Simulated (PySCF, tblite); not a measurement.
# TcNCl₄ (-2): geometry, vibrations, single-point energies

Aim: compute the geometry, vibrations, single-point energies of TcNCl₄ (-2) (`[N]#[Tc-2]([Cl])([Cl])([Cl])[Cl]`).

Programs: tblite 0.8.0 and PySCF 2.14.0, with routines of our own; each step states its level. All values are computed. Atoms count from 0.

3 further runs of the same task are left out: 3 for a known fault of the program.

## 1. The system as given

6 atoms, charge -2, multiplicity 1; geometry from: start built from the parent or by distance geometry.

## 2. Optimising the geometry with GFN2-xTB

The job: settings as JSON, then the geometry in Å.

```
{"job": {"kind": "relax", "xc": "GFN2-xTB", "basis": "xTB"}, "charge": -2, "multiplicity": 1}
Tc     0.016300    -0.006300     0.070700
N     -0.008600     0.003000     1.751500
Cl     2.286500     0.008100    -0.462200
Cl    -0.016000     2.285600    -0.476200
Cl    -2.273600    -0.016600    -0.448700
Cl     0.001600    -2.269800    -0.478200
```

Started as:

```sh
> OMP_NUM_THREADS=1 python redox_run.py task.json out
```

This one command runs all jobs of the session in turn.

Output:

```text
step      E/eV     max force
  0    -664.03245    1.094
  1    -664.03993    0.787
  2    -664.04574    0.239
  3    -664.04827    0.150
  4    -664.05020    0.150
  5    -664.05081    0.090
  6    -664.05103    0.055
  7    -664.05121    0.061
  8    -664.05131    0.052
  9    -664.05137    0.028
 10    -664.05143    0.044
 11    -664.05149    0.048
 12    -664.05153    0.029
 13    -664.05154    0.008
```

Step by step:

```tsv
step	energy from step 0 (eV)	largest force (eV/Å)
0	0.0000	1.0942
1	-0.0075	0.7868
2	-0.0133	0.2385
3	-0.0158	0.1499
4	-0.0177	0.1498
5	-0.0184	0.0901
6	-0.0186	0.0555
7	-0.0188	0.0614
8	-0.0189	0.0517
9	-0.0189	0.0283
10	-0.0190	0.0440
11	-0.0190	0.0483
12	-0.0191	0.0288
13	-0.0191	0.0081
```

Distances of close pairs at the start and the end, largest changes first:

```tsv
bond	before (Å)	after (Å)	change (Å)
Tc0–Cl5	2.329	2.358	+0.028
Tc0–Cl2	2.332	2.359	+0.027
Tc0–N1	1.681	1.699	+0.018
Tc0–Cl4	2.348	2.360	+0.012
Tc0–Cl3	2.356	2.357	+0.001
```

The next job starts from the end point, and lists it.

## 3. Harmonic vibrations with GFN2-xTB

The job: settings as JSON, then the geometry in Å.

```
{"job": {"kind": "ir", "xc": "GFN2-xTB", "basis": "xTB"}, "charge": -2, "multiplicity": 1}
Tc     0.000874     0.000600     0.063493
N      0.003550     0.001954     1.762905
Cl     2.301056     0.010723    -0.461761
Cl    -0.009364     2.295820    -0.474454
Cl    -2.301377    -0.011006    -0.456308
Cl     0.011497    -2.294120    -0.477024
```

Output:

```text
mode    cm-1     km/mol
  1      49.0      0.00
  2     128.3      6.78
  3     128.9      6.62
  4     130.5      7.21
  5     134.8      0.01
  6     201.7      6.36
  7     203.5      5.70
  8     208.4      0.01
  9     270.3      2.66
 10     278.3     83.95
 11     279.1     83.36
 12    1110.1      7.16
ZPE 18.680  H(298)-E 45.887  G(298)-E -73.953 kJ/mol  S 401.95 J/(mol K)
```

Which atoms move in the most intense modes:

```tsv
cm⁻¹	km/mol	atoms
128	6.8	Cl4 32 %, Cl2 30 %, N1 15 %
129	6.6	Cl3 33 %, Cl5 30 %, N1 14 %
130	7.2	Tc0 40 %, Cl2 14 %, Cl5 14 %, Cl4 13 %
202	6.4	N1 63 %, Cl5 15 %, Cl3 14 %
204	5.7	N1 63 %, Cl4 16 %, Cl2 14 %
278	84.0	Tc0 53 %, Cl2 20 %, Cl4 19 %
279	83.4	Tc0 53 %, Cl3 20 %, Cl5 20 %
1110	7.2	N1 87 %, Tc0 13 %
```

## 4. Optimising the geometry at PBE-D3(BJ)/ma-def2-SVP

Settings changed since step 3:

```diff
@@ -1,2 +1,2 @@
-{"job": {"kind": "ir", "xc": "GFN2-xTB", "basis": "xTB"}, "charge": -2, "multiplicity": 1}
+{"job": {"xc": "PBE", "basis": "ma-def2-SVP", "d3": "d3bj", "grid": 1, "kind": "geom"}, "charge": -2, "multiplicity": 1}
 Tc     0.000874     0.000600     0.063493
```

Output:

```text
step   0  E = -1975.24018000  max force = 0.097983
step   1  E = -1975.25116099  max force = 0.027036
step   2  E = -1975.25200820  max force = 0.011668
step   3  E = -1975.25386279  max force = 0.009985
step   4  E = -1975.25299591  max force = 0.021187
step   5  E = -1975.25396557  max force = 0.011154
step   6  E = -1975.25415060  max force = 0.002053
step   7  E = -1975.25416475  max force = 0.002292
step   8  E = -1975.25417070  max force = 0.001746
step   9  E = -1975.25417765  max force = 0.000495
step  10  E = -1975.25418045  max force = 0.000539
step  11  E = -1975.25418325  max force = 0.000476
step  12  E = -1975.25418615  max force = 0.000286
optimisation converged
```

It took 2.3 min on 1 thread of Arm Neoverse V1, shared host; peak memory 0.47 GiB.

Relaxation path: (the energy doesn't fall at every step)

```tsv
step	energy from step 0 (eV)	largest force component (eV/Å)
0	0.0000	5.0385
1	-0.2988	1.3902
2	-0.3219	0.6000
3	-0.3723	0.5134
4	-0.3487	1.0895
5	-0.3751	0.5736
6	-0.3802	0.1056
7	-0.3805	0.1179
8	-0.3807	0.0898
9	-0.3809	0.0255
10	-0.3810	0.0277
11	-0.3810	0.0245
12	-0.3811	0.0147
```

Close pairs (by a distance rule), those that changed most:

```tsv
bond	before (Å)	after (Å)	change (Å)
Tc0–Cl3	2.357	2.465	+0.108
Tc0–Cl2	2.359	2.466	+0.106
Tc0–Cl5	2.358	2.456	+0.099
Tc0–Cl4	2.360	2.459	+0.098
Tc0–N1	1.699	1.616	-0.084
```

The end geometry stands in the next job.

```tsv
at the end point	value
point group (found at 0.08 Å tolerance)	C4v
rotational constants (GHz, main isotopes)	1.075, 1.070, 0.638
```

## 5. Single point (TcNCl₄ (-2)): wB97X-D3(BJ)/ma-def2-SVP

Geometry: PBE-D3(BJ)/ma-def2-SVP.

The job: settings as JSON, then the geometry in Å.

```
{"job": {"kind": "sp", "xc": "wB97X", "basis": "ma-def2-SVP", "d3": "d3bj", "grid": 2}, "charge": -2, "multiplicity": 1}
Tc    -0.004628    -0.007474     0.142459
N     -0.084127    -0.112380     1.752683
Cl     2.406221     0.026120    -0.373782
Cl     0.015838     2.411619    -0.331593
Cl    -2.348810     0.022223    -0.598280
Cl     0.021041    -2.337033    -0.635306
```

Output:

```text
coarse grid: 38560 points
cycle   1  E = -1975.8931104829  dE = -9.240e+00  |g| = 8.080e-01  |ddm| = 3.851e+00
cycle   2  E = -1975.7383002507  dE =  1.548e-01  |g| = 1.298e+00  |ddm| = 2.039e+00
cycle   3  E = -1976.0579359513  dE = -3.196e-01  |g| = 3.948e-01  |ddm| = 1.375e+00
cycle   4  E = -1976.0884142927  dE = -3.048e-02  |g| = 5.943e-02  |ddm| = 3.387e-01
cycle   5  E = -1976.0892772006  dE = -8.629e-04  |g| = 1.582e-02  |ddm| = 1.183e-01
cycle   6  E = -1976.0893430842  dE = -6.588e-05  |g| = 6.538e-03  |ddm| = 4.474e-02
cycle   7  E = -1976.0893590715  dE = -1.599e-05  |g| = 9.677e-04  |ddm| = 1.460e-02
cycle   8  E = -1976.0893596876  dE = -6.161e-07  |g| = 2.727e-04  |ddm| = 3.084e-03
final grid: 72200 points
cycle   9  E = -1976.0892554683  dE = -5.562e-08  |g| = 2.949e-04  |ddm| = 1.531e-03
cycle  10  E = -1976.0892553932  dE =  7.508e-08  |g| = 7.209e-04  |ddm| = 7.822e-04
cycle  11  E = -1976.0892554936  dE = -1.004e-07  |g| = 4.865e-05  |ddm| = 5.586e-04
cycle  12  E = -1976.0892554950  dE = -1.419e-09  |g| = 2.325e-05  |ddm| = 1.047e-04
converged SCF energy = -1976.0892554950
```

It took 7.6 s on 1 thread of Arm Neoverse V1, shared host; peak memory 0.62 GiB.

## 6. Single point (TcNCl₄− (doublet)): wB97X-D3(BJ)/ma-def2-SVP

Geometry: PBE-D3(BJ)/ma-def2-SVP, that of another charge or spin state.

The job: settings as JSON, then the geometry in Å.

```
{"job": {"kind": "sp", "xc": "wB97X", "basis": "ma-def2-SVP", "d3": "d3bj", "grid": 2}, "charge": -1, "multiplicity": 2}
Tc    -0.004628    -0.007474     0.142459
N     -0.084127    -0.112380     1.752683
Cl     2.406221     0.026120    -0.373782
Cl     0.015838     2.411619    -0.331593
Cl    -2.348810     0.022223    -0.598280
Cl     0.021041    -2.337033    -0.635306
```

Output:

```text
final grid: 72200 points
cycle   1  E = -1976.0946251629  dE = -3.474e-10  |g| = 2.105e-05  |ddm| = 4.112e-05
converged SCF energy = -1976.0946251629
```

Wall time 2.4 min (1 thread of Arm Neoverse V1, shared host); peak memory 0.78 GiB.

## 7. Geometry optimisation with GFN2-xTB

This step treats TcNCl4− (doublet).

The job: settings as JSON, then the geometry in Å.

```
{"job": {"kind": "relax", "xc": "GFN2-xTB", "basis": "xTB"}, "charge": -1, "multiplicity": 2}
Tc     0.011600    -0.013600     0.137200
N     -0.094900    -0.103700     1.729700
Cl     2.423700     0.018500    -0.370600
Cl     0.013300     2.426200    -0.352200
Cl    -2.352000     0.018400    -0.586900
Cl     0.010000    -2.338800    -0.644100
```

Output:

```text
step      E/eV     max force
  0    -658.75662    9.789
  1    -658.94485    4.990
  2    -659.29940    3.067
  3    -659.41997    5.010
  4    -659.57852    0.891
  5    -659.66574    0.658
  6    -659.74098    0.583
  7    -659.74634    0.169
  8    -659.74701    0.087
  9    -659.74842    0.214
 10    -659.74935    0.215
 11    -659.75027    0.106
 12    -659.75055    0.057
 13    -659.75065    0.035
 14    -659.75068    0.022
 15    -659.75069    0.011
 16    -659.75070    0.009
```

Along the way:

```tsv
step	energy from step 0 (eV)	largest force (eV/Å)
0	0.0000	9.7887
1	-0.1882	4.9904
2	-0.5428	3.0672
3	-0.6634	5.0096
4	-0.8219	0.8910
5	-0.9091	0.6576
6	-0.9844	0.5830
7	-0.9897	0.1693
8	-0.9904	0.0874
9	-0.9918	0.2144
10	-0.9927	0.2145
11	-0.9937	0.1058
12	-0.9939	0.0568
13	-0.9940	0.0355
14	-0.9941	0.0222
15	-0.9941	0.0107
16	-0.9941	0.0093
```

Close pairs (by a distance rule), those that changed most:

```tsv
bond	before (Å)	after (Å)	change (Å)
Tc0–Cl3	2.488	2.277	-0.211
Tc0–Cl4	2.472	2.279	-0.193
Tc0–Cl2	2.465	2.280	-0.185
Tc0–Cl5	2.453	2.278	-0.175
Tc0–N1	1.599	1.703	+0.104
```

The final coordinates are the input of the step that follows.

## 8. Harmonic vibrations with GFN2-xTB

The job: settings as JSON, then the geometry in Å.

```
{"job": {"kind": "ir", "xc": "GFN2-xTB", "basis": "xTB"}, "charge": -1, "multiplicity": 2}
Tc    -0.001195    -0.002061     0.034554
N     -0.080121    -0.103532     1.732565
Cl     2.245499     0.023411    -0.351164
Cl     0.021662     2.245340    -0.333768
Cl    -2.200493     0.031678    -0.562818
Cl     0.026428    -2.187780    -0.606338
```

Output:

```text
mode    cm-1     km/mol
  1      58.0      0.00
  2     148.6      0.33
  3     149.2      0.39
  4     150.1      2.04
  5     170.5      0.00
  6     215.9      0.05
  7     218.3     37.59
  8     220.0     38.06
  9     299.7     91.63
 10     300.9     91.19
 11     304.3      0.86
 12    1091.2      1.88
ZPE 19.899  H(298)-E 46.196  G(298)-E -72.678 kJ/mol  S 398.71 J/(mol K)
```

Which atoms move in the most intense modes:

```tsv
cm⁻¹	km/mol	atoms
149	0.4	Cl3 33 %, Cl5 32 %, N1 12 %
150	2.0	Tc0 41 %, Cl2 14 %, Cl5 13 %, Cl3 13 %
218	37.6	N1 70 %, Tc0 11 %
220	38.1	N1 71 %, Tc0 11 %
300	91.6	Tc0 40 %, Cl2 31 %, Cl4 29 %
301	91.2	Tc0 40 %, Cl5 31 %, Cl3 29 %
304	0.9	Cl3 25 %, Cl4 23 %, Cl2 22 %, Cl5 22 %
1091	1.9	N1 88 %, Tc0 12 %
```

## 9. Optimising the geometry at PBE-D3(BJ)/ma-def2-SVP

This step treats TcNCl₄− (doublet).

Settings changed since step 8:

```diff
@@ -1,2 +1,2 @@
-{"job": {"kind": "ir", "xc": "GFN2-xTB", "basis": "xTB"}, "charge": -1, "multiplicity": 2}
+{"job": {"xc": "PBE", "basis": "ma-def2-SVP", "d3": "d3bj", "grid": 1, "kind": "geom"}, "charge": -1, "multiplicity": 2}
 Tc    -0.001195    -0.002061     0.034554
```

Output:

```text
step   0  E = -1975.28491913  max force = 0.102758
step   1  E = -1975.29732200  max force = 0.021123
step   2  E = -1975.29914343  max force = 0.005638
step   3  E = -1975.29894981  max force = 0.013315
step   4  E = -1975.30022713  max force = 0.004883
step   5  E = -1975.29921290  max force = 0.005319
step   6  E = -1975.30014396  max force = 0.002102
step   7  E = -1975.30029540  max force = 0.001330
step   8  E = -1975.30031861  max force = 0.000608
step   9  E = -1975.30031788  max force = 0.000607
step  10  E = -1975.30031747  max force = 0.000168
optimisation converged
```

Run time: 3.6 min. Hardware: 1 thread of Arm Neoverse V1, shared host; peak memory 0.52 GiB.

Relaxation path: (the energy doesn't fall at every step)

```tsv
step	energy from step 0 (eV)	largest force component (eV/Å)
0	0.0000	5.2840
1	-0.3375	1.0862
2	-0.3871	0.2899
3	-0.3818	0.6847
4	-0.4166	0.2511
5	-0.3890	0.2735
6	-0.4143	0.1081
7	-0.4184	0.0684
8	-0.4190	0.0313
9	-0.4190	0.0312
10	-0.4190	0.0086
```

Distances of close pairs at the start and the end, largest changes first:

```tsv
bond	before (Å)	after (Å)	change (Å)
Tc0–Cl3	2.277	2.372	+0.095
Tc0–Cl2	2.280	2.372	+0.093
Tc0–Cl5	2.278	2.367	+0.089
Tc0–Cl4	2.279	2.368	+0.088
Tc0–N1	1.703	1.615	-0.088
```

The next job starts from the end point, and lists it.

```tsv
at the end point	value
point group (found at 0.08 Å tolerance)	C4v
rotational constants (GHz, main isotopes)	1.156, 1.146, 0.682
⟨S²⟩	0.756
```

## 10. Single point (TcNCl₄ (-2)): wB97X-D3(BJ)/ma-def2-SVP

Geometry: PBE-D3(BJ)/ma-def2-SVP, that of another charge or spin state.

The job: settings as JSON, then the geometry in Å.

```
{"job": {"kind": "sp", "xc": "wB97X", "basis": "ma-def2-SVP", "d3": "d3bj", "grid": 2}, "charge": -2, "multiplicity": 1}
Tc    -0.006637    -0.008939     0.090644
N     -0.175846    -0.191139     1.686358
Cl     2.343477     0.044059    -0.229438
Cl     0.033534     2.343697    -0.210990
Cl    -2.236155     0.052012    -0.703817
Cl     0.053462    -2.232600    -0.719441
```

Output:

```text
coarse grid: 38560 points
cycle   1  E = -1975.8773910285  dE = -9.080e+00  |g| = 8.380e-01  |ddm| = 4.007e+00
cycle   2  E = -1974.3534812578  dE =  1.524e+00  |g| = 2.354e+00  |ddm| = 1.123e+02
cycle   3  E = -1975.9956276395  dE = -1.642e+00  |g| = 6.427e-01  |ddm| = 1.121e+02
cycle   4  E = -1976.0695108734  dE = -7.388e-02  |g| = 2.414e-01  |ddm| = 3.943e-01
cycle   5  E = -1976.0840992557  dE = -1.459e-02  |g| = 8.768e-02  |ddm| = 2.823e-01
cycle   6  E = -1976.0854227282  dE = -1.323e-03  |g| = 3.205e-02  |ddm| = 7.665e-02
cycle   7  E = -1976.0857326030  dE = -3.099e-04  |g| = 4.844e-03  |ddm| = 4.351e-02
cycle   8  E = -1976.0857401615  dE = -7.559e-06  |g| = 1.415e-03  |ddm| = 7.804e-03
final grid: 72200 points
cycle   9  E = -1976.0855979122  dE =  7.869e-07  |g| = 2.938e-03  |ddm| = 4.456e-03
cycle  10  E = -1976.0855886481  dE =  9.264e-06  |g| = 7.554e-03  |ddm| = 8.727e-03
cycle  11  E = -1976.0855996224  dE = -1.097e-05  |g| = 3.214e-04  |ddm| = 5.886e-03
cycle  12  E = -1976.0855996485  dE = -2.606e-08  |g| = 8.940e-05  |ddm| = 4.415e-04
cycle  13  E = -1976.0855996543  dE = -5.811e-09  |g| = 3.414e-05  |ddm| = 2.819e-04
converged SCF energy = -1976.0855996543
```

Run time: 8 s. Hardware: 1 thread of Arm Neoverse V1, shared host; peak memory 0.62 GiB.

## 11. Single point (TcNCl₄− (doublet)): wB97X-D3(BJ)/ma-def2-SVP

Geometry: PBE-D3(BJ)/ma-def2-SVP.

The job: settings as JSON, then the geometry in Å.

```
{"job": {"kind": "sp", "xc": "wB97X", "basis": "ma-def2-SVP", "d3": "d3bj", "grid": 2}, "charge": -1, "multiplicity": 2}
Tc    -0.006637    -0.008939     0.090644
N     -0.175846    -0.191139     1.686358
Cl     2.343477     0.044059    -0.229438
Cl     0.033534     2.343697    -0.210990
Cl    -2.236155     0.052012    -0.703817
Cl     0.053462    -2.232600    -0.719441
```

Output:

```text
final grid: 72200 points
cycle   1  E = -1976.1075904096  dE = -5.275e-11  |g| = 1.114e-05  |ddm| = 2.205e-05
converged SCF energy = -1976.1075904096
```

It took 2.3 min on 1 thread of Arm Neoverse V1, shared host; peak memory 0.77 GiB.

## 12. What came out

| quantity | value |
| --- | --- |
| strongest single infrared mode (GFN2-xTB) | 278 cm⁻¹, 84 km/mol |
| zero-point energy (GFN2-xTB) | 4.5 kcal/mol |
| point group | C4v |
| rotational constants (main isotopes) | 1.08, 1.07, 0.64 GHz |

**Reading.** No mode is imaginary among the 12: a minimum at this level. Unscaled tight-binding wavenumbers are off by several per cent, some by more. Its intensities can rank the bands wrongly. Relaxing lowered the energy by 0.381 eV in 12 steps; the close pair that moved most is Tc0–Cl3, from 2.357 to 2.465 Å (PBE/ma-def2-SVP). No frequency check was run at this level, so the end point may be a saddle. Steps that list no spin-orbit terms leave them out, which matters at and beside the heavy atoms.
